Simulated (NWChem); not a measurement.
# A workflow on the pair CH6N···BHO2+

We compute a single-point energy (singlet [CH7BNO2]+, PBE0-D3(0)/STO-3G), then the energy (singlet CH6N+, PBE0-D3(0)/STO-3G), then a single-point energy (singlet BHO2, PBE0-D3(0)/STO-3G), then the energy (singlet CH6N+, PBE0-D3(0)/STO-3G), then a single-point energy (singlet BHO2, PBE0-D3(0)/STO-3G) of CH7BNO2 and its partners. 

The results are computed with NWChem 7.3.0.

## Step 1: The system as given

[CH7BNO2]+ has 12 atoms, charge +1, and is taken as a singlet. The two molecules were placed rigidly side by side, at 1 times their contact distance; the pair isn't optimised.

Bond lengths: C1–N2 1.497 Å, O9–B10 1.210 Å, B10–O11 1.322 Å, C1–H3 1.087 Å, C1–H4 1.088 Å, C1–H5 1.087 Å, N2–H6 1.023 Å, N2–H7 1.023 Å, N2–H8 1.023 Å, O11–H12 0.960 Å. Some angles: O9–B10–O11 177.5°, C1–N2–H6 111.4°, C1–N2–H7 111.4°, C1–N2–H8 111.4°, N2–C1–H3 108.5°, N2–C1–H4 108.5°, N2–C1–H5 108.5°, B10–O11–H12 117.0°, H6–N2–H7 107.4°, H6–N2–H8 107.4°.

## Step 2: A single-point energy at PBE0-D3(0)/STO-3G (run 1)

Input file ch7bno2.nw:

```
start ch7bno2
memory 2200 mb
charge 1
geometry noautosym nocenter noautoz
  C       -0.225100       0.293000      -0.663410
  N        0.218700      -0.284600       0.644490
  H       -0.041000      -0.440800      -1.444610
  H       -1.286800       0.519400      -0.597810
  H        0.345600       1.199300      -0.851510
  H        0.065500       0.371300       1.413890
  H        1.214900      -0.515300       0.632290
  H       -0.291800      -1.142300       0.866690
  O        0.770210       5.034770      -1.056770
  B        1.540500       4.107020      -1.162540
  O        2.374750       3.096360      -1.334650
  H        2.764170       2.713130      -0.545120
end
basis "ao basis" spherical bse
  C library STO-3G
  N library STO-3G
  H library STO-3G
  O library STO-3G
  B library STO-3G
end
dft
  xc pbe0
  disp vdw 3
  grid fine
  convergence energy 1e-08
  maxiter 100
  mulliken
  print low
end
task dft energy
```

Launch:

```sh
$ nwchem ch7bno2.nw > ch7bno2.out
```

Log:

```text
[...]
 d= 0,ls=0.0,diis     1   -268.0706703060 -4.18D+02  9.19D-02  1.44D+00     0.6
[...]
 d= 0,ls=0.0,diis     8   -268.3394676969 -4.87D-09  8.99D-06  1.08D-07     2.8
         Total DFT energy =     -268.339467696876
      One electron energy =     -656.481401398635
           Coulomb energy =      273.650181633762
    Exchange-Corr. energy =      -35.683328215068
 Nuclear repulsion energy =      150.177553402466
    Dispersion correction =       -0.002473119401
[...]
      Total Density - Mulliken Population Analysis
     ---------------------------------------------
    Atom       Charge   Shell Charges
 -----------   ------   -------------------------------------------------------
    1 C    6     6.15   1.99  1.22  2.94
    2 N    7     7.36   1.99  1.55  3.82
    3 H    1     0.84   0.84
    4 H    1     0.84   0.84
    5 H    1     0.84   0.84
    6 H    1     0.66   0.66
    7 H    1     0.66   0.66
    8 H    1     0.66   0.66
    9 O    8     8.24   2.00  1.89  4.36
   10 B    5     4.69   1.99  0.70  1.99
[...]
```

It took 3.6 s on 1 thread of Intel Xeon 6975P-C (Granite Rapids), shared host; peak memory 0.12 GiB.

## Step 3: CH6N+: the energy at PBE0-D3(0)/STO-3G (run 2)

Input file ch6n.nw:

```
start ch6n
title "CH6N energy"
memory 2200 mb
charge 1
geometry units angstroms noautosym nocenter noautoz
  C     -0.225100     0.293000    -0.663410
  N      0.218700    -0.284600     0.644490
  H     -0.041000    -0.440800    -1.444610
  H     -1.286800     0.519400    -0.597810
  H      0.345600     1.199300    -0.851510
  H      0.065500     0.371300     1.413890
  H      1.214900    -0.515300     0.632290
  H     -0.291800    -1.142300     0.866690
end
basis spherical bse
  * library STO-3G
end
dft
  xc pbe0
  disp vdw 3
  grid fine
  convergence energy 1e-08
  iterations 100
  mulliken
  noprint "final vectors analysis"
end
task dft energy
```

Launch:

```sh
$ nwchem ch6n.nw > ch6n.out
```

Log:

```text
[...]
          Wavefunction type:  closed shell.
          No. of atoms     :     8
          No. of electrons :    18
[...]
          Charge           :     1
          Spin multiplicity:     1
[...]
          AO basis - number of functions:    16
[...]
              XC Information
              --------------
                         PBE0 Method XC Functional
                     Hartree-Fock (Exact) Exchange  0.250
          PerdewBurkeErnzerhof Exchange Functional  0.750
            Perdew 1991 LDA Correlation Functional  1.000 local
           PerdewBurkeErnz. Correlation Functional  1.000 non-local
[...]
 d= 0,ls=0.0,diis     1    -94.9375938932 -1.43D+02  3.35D-02  1.75D-01     0.3
[...]
 d= 0,ls=0.0,diis     7    -94.9569792021 -2.59D-11  3.39D-08  1.37D-13     1.1
         Total DFT energy =      -94.956979202136
      One electron energy =     -216.386871901678
           Coulomb energy =       87.540681114122
    Exchange-Corr. energy =      -14.077289489252
 Nuclear repulsion energy =       47.967521766264
    Dispersion correction =       -0.001020691592
[...]
      Total Density - Mulliken Population Analysis
     ---------------------------------------------
    Atom       Charge   Shell Charges
 -----------   ------   -------------------------------------------------------
    1 C    6     6.15   1.99  1.22  2.94
    2 N    7     7.36   1.99  1.55  3.82
    3 H    1     0.84   0.84
    4 H    1     0.84   0.84
    5 H    1     0.84   0.84
    6 H    1     0.66   0.66
    7 H    1     0.66   0.66
    8 H    1     0.66   0.66
[...]
```

Run time: 1.6 s. Hardware: 1 thread of Intel Xeon 6975P-C (Granite Rapids), shared host; peak memory 0.12 GiB.

## Step 4: BHO2: a single-point energy at PBE0-D3(0)/STO-3G (run 3)

Input file bho2.nw:

```
echo
start bho2
memory stack 880 mb heap 220 mb global 1100 mb

geometry noautosym nocenter noautoz
  O        0.770210       5.034770      -1.056770
  B        1.540500       4.107020      -1.162540
  O        2.374750       3.096360      -1.334650
  H        2.764170       2.713130      -0.545120
end

basis spherical bse
  * library STO-3G
end

dft
  xc pbe0
  disp vdw 3
  grid fine
  convergence energy 1e-08
  iterations 100
  mulliken
  noprint "final vectors analysis"
end

task dft
```

Launch:

```sh
$ nwchem bho2.nw > bho2.out
```

Log:

```text
[...]
          Wavefunction type:  closed shell.
          No. of atoms     :     4
          No. of electrons :    22
[...]
          Charge           :     0
          Spin multiplicity:     1
[...]
          AO basis - number of functions:    16
[...]
              XC Information
              --------------
                         PBE0 Method XC Functional
                     Hartree-Fock (Exact) Exchange  0.250
          PerdewBurkeErnzerhof Exchange Functional  0.750
            Perdew 1991 LDA Correlation Functional  1.000 local
           PerdewBurkeErnz. Correlation Functional  1.000 non-local
[...]
 d= 0,ls=0.0,diis     1   -173.1910208523 -2.27D+02  1.63D-01  1.02D+00     0.1
[...]
 d= 0,ls=0.0,diis     7   -173.3871671369 -8.83D-09  4.38D-06  1.26D-09     0.4
         Total DFT energy =     -173.387167136910
      One electron energy =     -346.248967133570
           Coulomb energy =      140.468247504285
    Exchange-Corr. energy =      -21.611783029239
 Nuclear repulsion energy =       54.005636361336
    Dispersion correction =       -0.000300839722
[...]
      Total Density - Mulliken Population Analysis
     ---------------------------------------------
    Atom       Charge   Shell Charges
 -----------   ------   -------------------------------------------------------
    1 O    8     8.26   2.00  1.89  4.38
    2 B    5     4.68   1.99  0.70  1.99
    3 O    8     8.32   2.00  1.79  4.54
    4 H    1     0.74   0.74
[...]
```

Run time: 0.96 s. Hardware: 1 thread of Intel Xeon 6975P-C (Granite Rapids), shared host; peak memory 0.11 GiB.

## Step 5: CH6N+ among ghost functions: the energy at PBE0-D3(0)/STO-3G (with ghost functions) (run 4)

Input file ch6n.nw:

```
start ch6n
memory stack 880 mb heap 220 mb global 1100 mb
charge 1
geometry units angstroms noautosym nocenter noautoz
 C     -0.225100     0.293000    -0.663410
 N      0.218700    -0.284600     0.644490
 H     -0.041000    -0.440800    -1.444610
 H     -1.286800     0.519400    -0.597810
 H      0.345600     1.199300    -0.851510
 H      0.065500     0.371300     1.413890
 H      1.214900    -0.515300     0.632290
 H     -0.291800    -1.142300     0.866690
 bqO      0.770210     5.034770    -1.056770
 bqB      1.540500     4.107020    -1.162540
 bqO      2.374750     3.096360    -1.334650
 bqH      2.764170     2.713130    -0.545120
end
basis spherical bse
 C library STO-3G
 N library STO-3G
 H library STO-3G
 bqO library O STO-3G
 bqB library B STO-3G
 bqH library H STO-3G
end
dft
 xc pbe0
 mult 1
 disp vdw 3
 grid fine
 convergence energy 1e-08
 maxiter 100
 mulliken
 print low
end
task dft energy
```

Launch:

```sh
$ nwchem ch6n.nw > ch6n.out
```

Log:

```text
[...]
 d= 0,ls=0.0,diis     1    -94.9376133560 -1.43D+02  1.67D-02  1.75D-01     0.5
[...]
 d= 0,ls=0.0,diis     7    -94.9569948685 -2.58D-11  1.70D-08  1.38D-13     2.4
         Total DFT energy =      -94.956994868458
      One electron energy =     -216.386342588586
           Coulomb energy =       87.540051216226
    Exchange-Corr. energy =      -14.077204570770
 Nuclear repulsion energy =       47.967521766264
    Dispersion correction =       -0.001020691592
[...]
      Total Density - Mulliken Population Analysis
     ---------------------------------------------
    Atom       Charge   Shell Charges
 -----------   ------   -------------------------------------------------------
    1 C    6     6.15   1.99  1.22  2.94
    2 N    7     7.36   1.99  1.55  3.82
    3 H    1     0.84   0.84
    4 H    1     0.84   0.84
    5 H    1     0.84   0.84
    6 H    1     0.66   0.66
    7 H    1     0.66   0.66
    8 H    1     0.66   0.66
    9 X    0    -0.00  -0.00 -0.00 -0.00
   10 X    0     0.00   0.00  0.00  0.00
[...]
```

Run time: 3 s. Hardware: 1 thread of Intel Xeon 6975P-C (Granite Rapids), shared host; peak memory 0.12 GiB.

## Step 6: BHO2 among ghost functions: a single-point energy at PBE0-D3(0)/STO-3G (with ghost functions) (run 5)

Input file bho2.nw:

```
start bho2
title "BHO2"
memory stack 880 mb heap 220 mb global 1100 mb

geometry units angstrom noautosym nocenter noautoz
O        0.770210       5.034770      -1.056770
B        1.540500       4.107020      -1.162540
O        2.374750       3.096360      -1.334650
H        2.764170       2.713130      -0.545120
bqC     -0.225100     0.293000    -0.663410
bqN      0.218700    -0.284600     0.644490
bqH     -0.041000    -0.440800    -1.444610
bqH     -1.286800     0.519400    -0.597810
bqH      0.345600     1.199300    -0.851510
bqH      0.065500     0.371300     1.413890
bqH      1.214900    -0.515300     0.632290
bqH     -0.291800    -1.142300     0.866690
end

basis spherical bse
O library STO-3G
B library STO-3G
H library STO-3G
bqC library C STO-3G
bqN library N STO-3G
bqH library H STO-3G
end

dft
xc pbe0
disp vdw 3
grid fine
convergence energy 1e-08
iterations 100
mulliken
print low
end

task dft energy
```

Launch:

```sh
$ nwchem bho2.nw > bho2.out
```

Log:

```text
[...]
 d= 0,ls=0.0,diis     1   -173.1913293785 -2.27D+02  8.15D-02  1.02D+00     0.5
[...]
 d= 0,ls=0.0,diis     7   -173.3874660464 -8.83D-09  2.18D-06  1.25D-09     2.1
         Total DFT energy =     -173.387466046431
      One electron energy =     -346.244640179726
           Coulomb energy =      140.463013385521
    Exchange-Corr. energy =      -21.611174773840
 Nuclear repulsion energy =       54.005636361336
    Dispersion correction =       -0.000300839722
[...]
      Total Density - Mulliken Population Analysis
     ---------------------------------------------
    Atom       Charge   Shell Charges
 -----------   ------   -------------------------------------------------------
    1 O    8     8.26   2.00  1.89  4.38
    2 B    5     4.68   1.99  0.70  1.99
    3 O    8     8.32   2.00  1.79  4.54
    4 H    1     0.74   0.74
    5 X    0    -0.00  -0.00 -0.00 -0.00
    6 X    0     0.00   0.00 -0.00  0.00
    7 X    0     0.00   0.00
    8 X    0     0.00   0.00
    9 X    0     0.00   0.00
   10 X    0     0.00   0.00
[...]
```

Run time: 2.7 s. Hardware: 1 thread of Intel Xeon 6975P-C (Granite Rapids), shared host; peak memory 0.12 GiB.

## Step 7: What came out

| quantity | value |
| --- | --- |
| run 1, PBE0-D3(0)/STO-3G: total energy | -268.33947 Eh |
| run 1, PBE0-D3(0)/STO-3G: dispersion energy | -6.49 kJ/mol |
| CH6N+: total energy | -94.95698 Eh |
| CH6N+: dispersion energy | -2.68 kJ/mol |
| BHO2: total energy | -173.38717 Eh |
| BHO2: dipole moment | 2.69 D |
| BHO2: dispersion energy | -0.79 kJ/mol |
| CH6N+ among ghost functions: total energy | -94.95699 Eh |
| CH6N+ among ghost functions: dispersion energy | -2.68 kJ/mol |
| BHO2 among ghost functions: total energy | -173.38747 Eh |
| BHO2 among ghost functions: dispersion energy | -0.79 kJ/mol |
| interaction energy of the rigid parts CH6N+ and BHO2 (parts in their own basis; closest atoms 2.82 Å apart) | 0.127 eV |
| interaction energy of the rigid parts CH6N+ and BHO2 (parts in the whole basis, counterpoise; closest atoms 2.82 Å apart) | 0.136 eV |

**Reading.** The interaction energy of the rigid parts CH6N+ and BHO2 (parts in their own basis; closest atoms 2.82 Å apart) is 0.13 eV (12.3 kJ/mol): the parts repel at this shape. Without counterpoise this holds the superposition error of the basis. The interaction energy of the rigid parts CH6N+ and BHO2 (parts in the whole basis, counterpoise; closest atoms 2.82 Å apart) is 0.14 eV (3.1 kcal/mol): the parts repel at this shape. The basis-set superposition error is 0.8 kJ/mol. Mulliken charges (CH6N+) run from -0.36 on N2 to +0.34 on H6; they depend strongly on the basis. Mulliken charges (BHO2) run from -0.32 on O3 to +0.32 on B2; they depend strongly on the basis.
